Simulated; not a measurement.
This script makes vertical spin-state energies of CH6BClSi, SMILES BC([SiH3])Cl with the Python package of the program (0.2.0).

`ch6bclsi.py`
```python
'''Vertical spin-state energies of CH6BClSi.'''

import dft as az

geometry_ang = [
    ('B', [-0.6959, 1.2492, -0.4436]),
    ('C', [-0.592, -0.2867, -0.356]),
    ('Si', [0.8639, -0.7019, 0.684]),
    ('Cl', [-0.3, -0.9708, -1.9818]),
    ('H', [-0.6989, 1.8348, -1.5194]),
    ('H', [-0.9256, 1.9477, 0.5214]),
    ('H', [-1.4726, -0.7112, 0.1135]),
    ('H', [1.0681, -2.1476, 0.7871]),
    ('H', [0.7233, -0.1245, 2.0874]),
    ('H', [2.1129, -0.1402, 0.1104]),
]
ch6bclsi = az.Crystal.molecule()
for symbol, xyz in geometry_ang:
    ch6bclsi = ch6bclsi.atom(symbol, xyz)

model = ch6bclsi.calculation().basis(gaussian='cc-pVTZ').functional('PBE0')
found = {}
for unpaired in [0, 2]:
    r = model.spin('collinear', total=unpaired).run(threads=1).report
    s = unpaired / 2
    found[unpaired] = r['free_energy_ev']
    print(f'2S+1 = {unpaired + 1}: E = {found[unpaired]:.5f} eV, <S^2> = {abs(r["mean_field"]["state"]["spin_squared"]):.3f} (pure state {s * (s + 1):.2f})')
lowest = min(found, key=found.get)
for unpaired, e in found.items():
    print(f'multiplicity {unpaired + 1}: {23.060548 * (e - found[lowest]):.1f} kcal/mol above the lowest')
```

Which spin state is lowest at this geometry, and how far above lie the others?

In order: multiplicity 1 (+0.00 eV) and multiplicity 3 (+4.67 eV), all at the one geometry.

The output:

```console
$ python ch6bclsi.py
2S+1 = 1: E = -22202.00491 eV, <S^2> = 0.000 (pure state 0.00)
2S+1 = 3: E = -22197.33035 eV, <S^2> = 2.007 (pure state 2.00)
multiplicity 1: 0.0 kcal/mol above the lowest
multiplicity 3: 107.8 kcal/mol above the lowest
```

Reading the output:
- Total energies depend on the basis set; only differences at equal settings carry meaning.
- The geometry is a force-field or estimated start, not a minimum of this method, and the basis set is short of its limit. All parts are taken at fixed geometry, without zero-point energy.
- It ran for 50 s on 1 thread of Arm Neoverse V2 (shared host), peak memory 0.69 GiB.
